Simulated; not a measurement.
**Mn: one candidate of a structure search**

The task: take a trial cell of Mn to zero force and stress.

Program: an electronic-structure code. Level of theory: DFT PBE, scalar-relativistic, plane waves, PAW. These are calculated values, not measurements.

## 1. The structure to begin with

The structure is tetragonal, space group P4/mmm (No. 123). The conventional cell has a = 2.497 Å, b = 2.497 Å, c = 14.000 Å, α = 90.00°, β = 90.00°, γ = 90.00°. Mn (site symmetry 4/mmm) has 4 Mn at 2.50 Å as nearest neighbours.

As a file:

```xyz
1
Lattice="2.4968 0.0000 0.0000 0.0000 2.4968 0.0000 0.0000 0.0000 14.0000" Properties=species:S:1:pos:R:3 pbc="T T F"
Mn    0.0000    0.0000    7.0000
```

A structure generator made this guess: random sheet by layer group and Wyckoff sites. The dimensions are guesses.

Only a and b are periodic; c spans vacuum, so the box's volume, pressure and space group aren't properties of the sheet.

## 2. The guess as it stands, on a coarse mesh

The input, input.yaml:

```yaml
crystal:
  lattice:
    - [2.49685, 0.0, 0.0]
    - [0.0, 2.49685, 0.0]
    - [0.0, 0.0, 14.0]
  atoms:
    - { symbol: Mn, position: [0.0, 0.0, 0.5], spin: 4.0 }
  periodic: [true, true, false]
basis:
  ecutwfc: 420
kpoints:
  mp_grid: { grid: [6, 6, 1] }
hamiltonian:
  xc: pbe
scf:
  occupations: { method: gaussian, width: 0.1 }
  lower_state_search: "off"
output:
  forces: true
  stress: true
  eigenvalues: true
  populations: true
magnetization:
  spin_polarized: true
```

The run is started by

```sh
> dft run input.yaml --threads 1 --pin off --max-ram 2048MiB --backend cpu --events-out ev --progress --plain --runs-dir out
```

The log of the run, shortened:

```text
Warning: crystal.periodic: the lattice vector that does not repeat stood 0.000° off the slab's normal, 14.000 Å along it as the deck builds it. The run solves the slab on a vector along the normal, 23.800 Å long, with every atom where it was (on the deck's vector they left 14.00 Å outside [...]
Warning: RAYON_NUM_THREADS=1 ignored (pool sized by the plan → 1); use --threads N
[...]
Pseudopotentials: kind: paw
Pseudopotential: Mn, paw, valence charge 15, recommended cutoff 420 eV (normal), Mn.paw
Functional definition: PBE
[...]
Crystal: 1 atoms, lattice volume = 148.375 Å³
Basis set: ecut = 420 eV, 2887 PW (Γ), exchange–correlation on 36×36×320 points (8 copies of the dense FFT grid, shifted against one another)
Bands: 14, of which v1, the nominal top of the filled ones, is band 8 counted from 1 (7 counted from 0)
Symmetry: 16 space group operations
Space group: P4/mmm (ITA 123), of the structure as read, at distance tolerance 5.3e-5 Å
Magnetic group: BNS 123.339 (UNI 999), of the structure as read, at distance tolerance 5.3e-5 Å
k-points: 10 of 36
[...]
Starting moments: Σ|m| = 4 μB on 1 of 1 site
[...]
SCF iter   1: F=—  HF=-3897.251765 eV  |F-HF|=—  |Δ(HF+E_count)|=         —  Δρ=2.26e-2 (↑2.26e-2 ↓1.87e-2)  dr2=2.50e0  dr2_m=1.47e-1  M=4.167 μB ∫|m|=4.167 μB  β_m=0.30  ethr=3.10e-3  ⟨swp⟩=9.6  Hψ=2242  notcnv=0
[...]
spin=Collinear: LDOS preconditioning applied to the charge; magnetization (m = ρ↑ − ρ↓) channel mixes plain (no charge-response kernel on spin).
[...]
spin-set hold released at iteration 2 (the charge has settled, or the pull on large starting moments outlasts its swing): the magnetisation degrees of freedom join the quasi-Newton model from the next iteration; the mixer history was flushed
[...]
SCF iter  11: F=-3896.688332 eV  HF=-3896.688332 eV  |F-HF|=1.31e-9  |Δ(HF+E_count)|=   6.49e-8  Δρ=1.86e-6 (↑1.86e-6 ↓1.00e-6)  dr2=7.58e-9  dr2_m=1.41e-9  M=4.167 μB ∫|m|=4.183 μB  ethr=6.67e-10  ⟨swp⟩=12.8  Hψ=2241  notcnv=0
[...]
SCF converged after 11 iterations
Magnetization: 4.1667 μB (9.5833 up, 5.4167 down)
Absolute magnetization: 4.1830 μB (∫|ρ↑−ρ↓|)
Spin contamination: 0.0280 ħ² per cell (⟨S²⟩ above its minimum at these occupations)
Per-site moments (μB) at R_I (Å): [(3.6859507544654497, 1.029950625)]
Free energy (F): -3896.688332 eV
[...]
E sigma→0 (E₀):  -3896.684239 eV
Entropy (-TS):   -0.008186 eV (-8.186 meV/atom)
Fermi energy:    -3.820180 eV
[...]
--- Forces (eV/Å), atoms counted from 1 ---
  atom   1  Mn     0.00000000     0.00000000     0.00000000
[...]
--- 2D stress c σ (N/m, compression-positive) ---
        2.637877      -0.000000       0.000000
       -0.000000       2.637877       0.000000
        0.000000       0.000000       0.000000
  P = ½ c Tr σ = 2.6379 N/m
--- Band table (eV; the first three rows and the last of 20) ---
  k-point 0 ↑: bands = ["-84.5948", "-53.6574", "-53.0068", "-53.0068", "-9.6301", "-7.5368", "-6.7441", "-5.0242", "-5.0242", "-4.4417", "-4.0894", "-0.5271 (-0.5329°)", "-0.0612", "0.7296"]
[...]
  ° read free of the cell's end (the report's vacuum.weakly_bound_levels)
--- Löwdin populations: 1 site ---
  site symbol       q [e]    m [muB]
     0     Mn     14.8163     4.1459
  spilling = 0.012247 (of n_electrons = 15.000000)
```

It took 5.8 s on 1 thread of Intel Xeon Platinum 8259CL at 2.50GHz (Skylake/Cascade Lake), shared host; peak memory 0.47 GiB.

By site:

```csv
atom,moment in the atom's sphere (μB),Löwdin electrons
Mn1,3.69,14.82
```

The Löwdin counts miss 0.18 of the 15 electrons, which the atomic orbitals do not span, so they are no charges.

Read-out: largest force 0.00 eV/Å, gap on this mesh none (metal). A cheap, loose relaxation comes first.

## 3. Coarse relaxation

Changes to input.yaml since step 2:

```diff
@@ -24 +24,6 @@
   spin_polarized: true
+relax:
+  adjacent_minimum: "off"
+  f_tol: 0.04
+  max_steps: 70
+  cell: { stress_2d_tol: 0.16 }
```

The run is started by

```sh
> dft run input.yaml --threads 1 --pin off --max-ram 2048MiB --backend cpu --events-out ev --progress --plain --runs-dir out
```

The log of the run:

```text
Warning: crystal.periodic: the lattice vector that does not repeat stood 0.000° off the slab's normal, 14.000 Å along it as the deck builds it. The run solves the slab on a vector along the normal, 23.800 Å long, with every atom where it was (on the deck's vector they left 14.00 Å outside them, and the widest stretch free of ions among them is 0.00 Å). A fractional position that the run reports is one of the run's cell, which starts as this one, and not of the deck's: it goes into a deck with that cell's vectors. The slab on that cell runs as it stands in a deck that lists each atom with its symbol and moment, types crystal.periodic and leaves out crystal.checkpoint, crystal.saddle_side, crystal.structure_sha256, crystal.space_group, crystal.setting, crystal.reduce_to_primitive, crystal.supercell, crystal.defects and each atom's wyckoff. Where those keys changed the vectors of the plane, lay the indices of each lattice_plane and lattice_line anew on these rows. Along the normal they count this vector already. An outside_sphere can name other atoms there (type this run's as sites). In the order of the run's atom list the slab is: crystal.lattice: [[2.49685, 0.0, 0.0], [0.0, 2.49685, 0.0], [0.0, 0.0, 23.8]]; position: [0.0, 0.0, 0.2941176470588235];
Warning: RAYON_NUM_THREADS=1 ignored (pool sized by the plan → 1); use --threads N
crystal.periodic: the lattice vector that does not repeat stood 0.000° off the slab's normal, 14.000 Å along it as the deck builds it. The run solves the slab on a vector along the normal, 23.800 Å long, with every atom where it was (on the deck's vector they left 14.00 Å outside them, and the widest stretch free of ions among them is 0.00 Å). A fractional position that the run reports is one of the run's cell, which starts as this one, and not of the deck's: it goes into a deck with that cell's vectors. The slab on that cell runs as it stands in a deck that lists each atom with its symbol and moment, types crystal.periodic and leaves out crystal.checkpoint, crystal.saddle_side, crystal.structure_sha256, crystal.space_group, crystal.setting, crystal.reduce_to_primitive, crystal.supercell, crystal.defects and each atom's wyckoff. Where those keys changed the vectors of the plane, lay the indices of each lattice_plane and lattice_line anew on these rows. Along the normal they count this vector already. An outside_sphere can name other atoms there (type this run's as sites). In the order of the run's atom list the slab is: crystal.lattice: [[2.49685, 0.0, 0.0], [0.0, 2.49685, 0.0], [0.0, 0.0, 23.8]]; position: [0.0, 0.0, 0.2941176470588235];
Engine: dft, x86_64-unknown-linux-gnu
[... 3 set-up lines as earlier in the session ...]
  parameter kappa = 0.804
  parameter beta = 0.06672455060314922
  exchange = pbe_x(kappa = kappa, mu = beta*pi^2/3)
  correlation = pbe_c(beta = beta)
Crystal: 1 atoms, lattice volume = 148.375 Å³
Basis set: ecut = 420 eV, 2887 PW (Γ), exchange–correlation on 36×36×320 points (8 copies of the dense FFT grid, shifted against one another)
Bands: 14, of which v1, the nominal top of the filled ones, is band 8 counted from 1 (7 counted from 0)
[... 2 set-up lines as earlier in the session ...]
Magnetic group: BNS 123.339 (UNI 999), of the structure as read, at distance tolerance 5.3e-5 Å
k-points: 10 of 36
Non-local potential: Mn, projectors of the file, l = 0: 3, l = 1: 2, l = 2: 3, l = 3: 1
PAW form: soft (Blöchl's): semilocal exchange-correlation on the pseudo side does not see the compensation charge
PAW one-centre angular grid: Mn, 590 points (default); XC on 64 Gauss nodes
Initial density: superposition of atomic densities (neutral atoms: chi_scale 0, normalization atom)
Starting moments: Σ|m| = 4 μB on 1 of 1 site
Initial wavefunctions: pseudopotential atomic-orbital guess
Functional: x = pbe(κ = 0.804, μ = 0.2195149727645171), c = pbe(β = 0.06672455060314922)
SCF iter   1: F=—  HF=-3897.251765 eV  |F-HF|=—  |Δ(HF+E_count)|=         —  Δρ=2.26e-2 (↑2.26e-2 ↓1.87e-2)  dr2=2.50e0  dr2_m=1.47e-1  M=4.167 μB ∫|m|=4.167 μB  β_m=0.30  ethr=3.10e-3  ⟨swp⟩=9.6  Hψ=2242  notcnv=0
preconditioner: auto → LDOS  [metal: Δε(μ)=0.132 eV  Ē_g=8.254 eV  σ=0.100 eV  W_gap=0.49  n_scr=14 (ndim 8)  ℏωp=8.1 eV  f_vac=0.784  D(μ)=1.77/eV (n_scr^D=10)]
spin=Collinear: LDOS preconditioning applied to the charge; magnetization (m = ρ↑ − ρ↓) channel mixes plain (no charge-response kernel on spin).
SCF iter   2: F=—  HF=-3896.862780 eV  |F-HF|=—  |Δ(HF+E_count)|=   3.89e-1  Δρ=1.13e-2 (↑8.92e-3 ↓1.13e-2)  dr2=8.44e-1  dr2_m=5.13e-2  M=4.111 μB ∫|m|=4.116 μB  β_m=0.30  ethr=3.10e-3  ⟨swp⟩=3.5  Hψ=648  notcnv=0  defer=36
Mixer restart at iter 2: flushing history
spin-set hold released at iteration 2 (the charge has settled, or the pull on large starting moments outlasts its swing): the magnetisation degrees of freedom join the quasi-Newton model from the next iteration; the mixer history was flushed
SCF iter   3: F=—  HF=-3896.756444 eV  |F-HF|=—  |Δ(HF+E_count)|=   1.06e-1  Δρ=7.53e-3 (↑5.90e-3 ↓7.53e-3)  dr2=4.59e-1  dr2_m=2.10e-2  M=4.111 μB ∫|m|=4.118 μB  β_m=0.65  ethr=3.10e-3  ⟨swp⟩=2.5  Hψ=382  notcnv=0  defer=36
SCF iter   4: F=—  HF=-3896.674457 eV  |F-HF|=—  |Δ(HF+E_count)|=   8.20e-2  Δρ=2.60e-3 (↑1.18e-3 ↓2.60e-3)  dr2=6.96e-3  dr2_m=2.49e-3  M=4.167 μB ∫|m|=4.177 μB  β_m=0.81  ethr=3.06e-3  ⟨swp⟩=3.0  Hψ=509  notcnv=0  defer=36
SCF iter   5: F=—  HF=-3896.687624 eV  |F-HF|=—  |Δ(HF+E_count)|=   1.32e-2  Δρ=5.62e-4 (↑3.64e-4 ↓5.62e-4)  dr2=1.96e-3  dr2_m=1.28e-4  M=4.167 μB ∫|m|=4.180 μB  β_m=0.80  ethr=4.64e-5  ⟨swp⟩=3.4  Hψ=624  notcnv=0  defer=33
SCF iter   6: F=—  HF=-3896.688284 eV  |F-HF|=—  |Δ(HF+E_count)|=   6.60e-4  Δρ=3.20e-4 (↑2.70e-4 ↓3.20e-4)  dr2=6.18e-4  dr2_m=1.92e-5  M=4.167 μB ∫|m|=4.182 μB  β_m=0.87  ethr=1.31e-5  ⟨swp⟩=2.7  Hψ=442  notcnv=0  defer=33
SCF iter   7: F=—  HF=-3896.688317 eV  |F-HF|=—  |Δ(HF+E_count)|=   3.36e-5  Δρ=2.98e-4 (↑2.10e-4 ↓2.98e-4)  dr2=1.91e-4  dr2_m=2.91e-5  M=4.167 μB ∫|m|=4.183 μB  β_m=0.87  ethr=4.12e-6  ⟨swp⟩=2.9  Hψ=438  notcnv=0  defer=33
SCF iter   8: F=—  HF=-3896.688329 eV  |F-HF|=—  |Δ(HF+E_count)|=   1.15e-5  Δρ=1.65e-4 (↑2.14e-5 ↓1.65e-4)  dr2=3.62e-5  dr2_m=1.02e-5  M=4.167 μB ∫|m|=4.183 μB  β_m=0.94  ethr=1.27e-6  ⟨swp⟩=2.6  Hψ=408  notcnv=0  defer=33
SCF iter   9: F=—  HF=-3896.688333 eV  |F-HF|=—  |Δ(HF+E_count)|=   3.93e-6  Δρ=9.12e-5 (↑1.38e-5 ↓9.12e-5)  dr2=1.43e-5  dr2_m=2.97e-6  M=4.167 μB ∫|m|=4.183 μB  β_m=0.97  ethr=2.41e-7  ⟨swp⟩=2.5  Hψ=405  notcnv=0  defer=33
SCF iter  10: F=—  HF=-3896.688332 eV  |F-HF|=—  |Δ(HF+E_count)|=   5.86e-7  Δρ=1.29e-5 (↑1.29e-5 ↓1.02e-5)  dr2=6.07e-7  dr2_m=6.09e-8  M=4.167 μB ∫|m|=4.183 μB  β_m=0.90  ethr=9.51e-8  ⟨swp⟩=2.9  Hψ=388  notcnv=0  defer=33
SCF iter  11: F=-3896.688332 eV  HF=-3896.688332 eV  |F-HF|=1.31e-9  |Δ(HF+E_count)|=   6.49e-8  Δρ=1.86e-6 (↑1.86e-6 ↓1.00e-6)  dr2=7.58e-9  dr2_m=1.41e-9  M=4.167 μB ∫|m|=4.183 μB  ethr=6.67e-10  ⟨swp⟩=12.8  Hψ=2241  notcnv=0
SCF 1 converged in 11 iterations: F = -3896.688332 eV  dr2 = 7.58e-9
relax step   1: F+E_penalty+E_count = -3896.68833202 eV  Δ(F+E_penalty+E_count) = +0.000e0 eV  max|allowed force component| = 0.000e0 eV/Å  Δτ_max = 0.0000 Å  P = +2.638 N/m  Ω = 148.375 Å³  fix = [c, alpha, beta]  reactions: c +0.000 N/m  (11 SCF iters, dr2 threshold 1.00e-7 eV, accepted)
[... 20 lines left out ...]
relax step   2: F+E_penalty+E_count = -3896.71198450 eV  Δ(F+E_penalty+E_count) = -2.365e-2 eV  max|allowed force component| = 0.000e0 eV/Å  Δτ_max = 0.0000 Å  P = +1.288 N/m  Ω = 153.074 Å³  energy of the carried Pulay correction = -1.944e-4 eV  fix = [c, alpha, beta]  reactions: c +0.000 N/m  (9 SCF iters, dr2 threshold 1.00e-7 eV, accepted)
[... 17 lines left out ...]
relax step   3: F+E_penalty+E_count = -3896.72108805 eV  Δ(F+E_penalty+E_count) = -9.104e-3 eV  max|allowed force component| = 0.000e0 eV/Å  Δτ_max = 0.0000 Å  P = +0.276 N/m  Ω = 157.769 Å³  energy of the carried Pulay correction = -3.828e-4 eV  fix = [c, alpha, beta]  reactions: c +0.000 N/m  (9 SCF iters, dr2 threshold 1.00e-7 eV, accepted)
[... 17 lines left out ...]
relax step   4: F+E_penalty+E_count = -3896.72158792 eV  Δ(F+E_penalty+E_count) = -4.999e-4 eV  max|allowed force component| = 0.000e0 eV/Å  Δτ_max = 0.0000 Å  P = +0.046 N/m  Ω = 159.088 Å³  energy of the carried Pulay correction = -4.347e-4 eV  fix = [c, alpha, beta]  reactions: c +0.000 N/m  (9 SCF iters, dr2 threshold 1.00e-7 eV, accepted)
[... 15 lines left out ...]
relax step   5: F+E_penalty+E_count = -3896.72204146 eV  Δ(F+E_penalty+E_count) = -4.535e-4 eV  max|allowed force component| = 0.000e0 eV/Å  Δτ_max = 0.0000 Å  P = +0.052 N/m  Ω = 159.088 Å³  fix = [c, alpha, beta]  reactions: c +0.000 N/m  stress off target by 5.17e-2 N/m on what of the cell is left free  SCF on the basis re-selected at this cell (its energy is not comparable with the rows above)  (8 SCF iters)
basis re-selected at this cell: Δ(F+E_penalty+E_count) = -4.535e-4 eV, ΔP = +0.005 N/m vs the last step (what re-selecting the basis moved, of the pressure what is left beyond the Pulay correction that the steps carried, after the strain that the cell walked since its last selection, with what the two solves' SCF thresholds leave and, on support functions, any second-order correction that the steps lacked; it is no measure of the basis error at this ecutwfc). This SCF's stress stands 5.17e-2 N/m from its target on what of the cell is left free (relax.cell.stress_2d_tol is 1.60e-1 N/m) and its largest allowed force component is 0.00e0 eV/Å (relax.f_tol is 4.00e-2 eV/Å): within both
SCF converged after 8 iterations
an eigenvalue changed by more than its tolerance at an iteration that met the thresholds in force, so the SCF went on 1 time: the last check found none over its tolerance
Magnetization: 4.1673 μB (9.5836 up, 5.4164 down)
Absolute magnetization: 4.1898 μB (∫|ρ↑−ρ↓|)
Spin contamination: 0.0357 ħ² per cell (⟨S²⟩ above its minimum at these occupations)
Per-site moments (μB) at R_I (Å): [(3.750089549856778, 1.0664821854729731)]
Free energy (F): -3896.722041 eV
Harris-Foulkes:  -3896.722041 eV  (|F-HF|=3.64e-12)
Internal energy: -3896.708440 eV  (E = F + TS)
E sigma→0 (E₀):  -3896.715241 eV
Entropy (-TS):   -0.013602 eV (-13.602 meV/atom)
Fermi energy:    -3.613183 eV
--- Per-component energies (eV) ---
  E_band       = -513.159020
  E_kinetic    = 300.422124
  E_local      = -18681.475550  (includes V_loc(G=0)·N_el)
  E_nonlocal   = 251.398235
  E_hartree    = 9032.799403
  E_xc         = -110.188798
  E_vxc        = -140.732112  (∫ρ·V_xc dr)
  E_paw        = -1306.131148  (= ΣΔE_a)
  E_vpaw       = -308.370549  (= ΣTr[D̂ρ^β])
  E_aug_tail   = -0.000009  (compensation charges beyond the density's cutoff)
  E_ewald      = 6616.467305
  E_smearing   = -0.013602  (= −TS)
  E_closure    = 0.000000  (closes the sum)
  Σ components = -3896.722041   (vs F -3896.722041, Δ=0.00e0)
--- Forces (eV/Å), atoms counted from 1 ---
  atom   1  Mn     0.00000000     0.00000000     0.00000000
  max |Σ_I F_I| component: 1.58e-30 eV/Å
--- 2D stress c σ (N/m, compression-positive) ---
        0.051735       0.000000      -0.000000
        0.000000       0.051735      -0.000000
       -0.000000      -0.000000       0.000000
  P = ½ c Tr σ = 0.0517 N/m
--- Band table (eV; the first three rows and the last of 20) ---
  k-point 0 ↑: bands = ["-84.5457", "-53.6781", "-52.9796", "-52.9796", "-9.2399", "-7.1331", "-6.5803", "-5.1434", "-5.1434", "-4.2361", "-4.2255", "-0.5176 (-0.5238°)", "-0.0497", "0.7245"]
  k-point 1 ↑: bands = ["-84.5382", "-53.6718", "-53.0449", "-52.9743", "-8.5690", "-6.8227", "-6.3938", "-5.8969", "-5.1083", "-4.4877", "-3.1368", "0.0769 (0.0715°)", "0.5955", "1.3324"]
  k-point 2 ↑: bands = ["-84.5233", "-53.6589", "-53.1743", "-52.9635", "-7.3663", "-6.6754", "-5.9722", "-5.4595", "-5.0376", "-4.9570", "-1.0972", "1.8229 (1.8200°)", "2.4842", "2.9011"]
  k-point 9 ↓: bands = ["-80.4220", "-49.3952", "-49.3952", "-49.3231", "-5.0310", "-2.9142", "-2.9142", "-1.4875", "0.0759", "2.9268", "2.9268", "7.4373", "7.7840", "8.0873"]
  ° read free of the cell's end (the report's vacuum.weakly_bound_levels)
--- Relaxed structure (4 steps of the walk, 4 accepted, 1 SCFs on fresh bases) ---
  F+E_penalty+E_count = -3896.72204146 eV   max|allowed force component| = 0.000e0 eV/Å   (the final SCF, on the basis selected at the relaxed cell)
  cell:  # Å, volume = 159.0876 Å³
    - [2.585411358722359, -1.7031265643999685e-35, -2.221181404508608e-227]
    - [-1.7031265643999685e-35, 2.585411358722359, 1.1200489181042585e-113]
    - [-2.1172324099287052e-226, 1.0676317860857221e-112, 23.8]
  atoms:
    - { symbol: Mn, position: [1.7365302730352168e-164, 1.4426529090290212e-129, 0.29411764705882354] }
--- Löwdin populations: 1 site ---
  site symbol       q [e]    m [muB]
     0     Mn     14.8154     4.1581
  spilling = 0.012305 (of n_electrons = 15.000000)
```

It took 25 s on 1 thread of Intel Xeon Platinum 8259CL at 2.50GHz (Skylake/Cascade Lake), shared host; peak memory 0.49 GiB.

Relaxation path:

```csv
step,energy from step 1 (eV/cell),largest force component (eV/Å),area (Å²)
1,0.0000,0.0000,6.234
2,-0.0237,0.0000,6.432
3,-0.0328,0.0000,6.629
4,-0.0333,0.0000,6.684
5,-0.0337,0.0000,6.684
```

Step 1 is the start. The plane-wave basis is chosen anew at step 5, where the geometry repeats and the energy can jump. The program itself set the box along c to 23.8 Å, to cut off the images.

```csv
,before,after
a (Å),2.497,2.585
b (Å),2.497,2.585
γ (°),90.0,90.0
area (Å²/atom),6.23,6.68
thickness between outermost nuclei (Å),0.00,0.00
shortest distance (Å),2.497,2.585
layer group,p4/mmm (No. 61),p4/mmm (No. 61)
```

Site by site:

```csv
atom,moment in the atom's sphere (μB),Löwdin electrons
Mn1,3.75,14.82
```

The Löwdin counts miss 0.18 of the 15 electrons, which the atomic orbitals do not span, so they are no charges.

(Continued in part 2 of 2.)
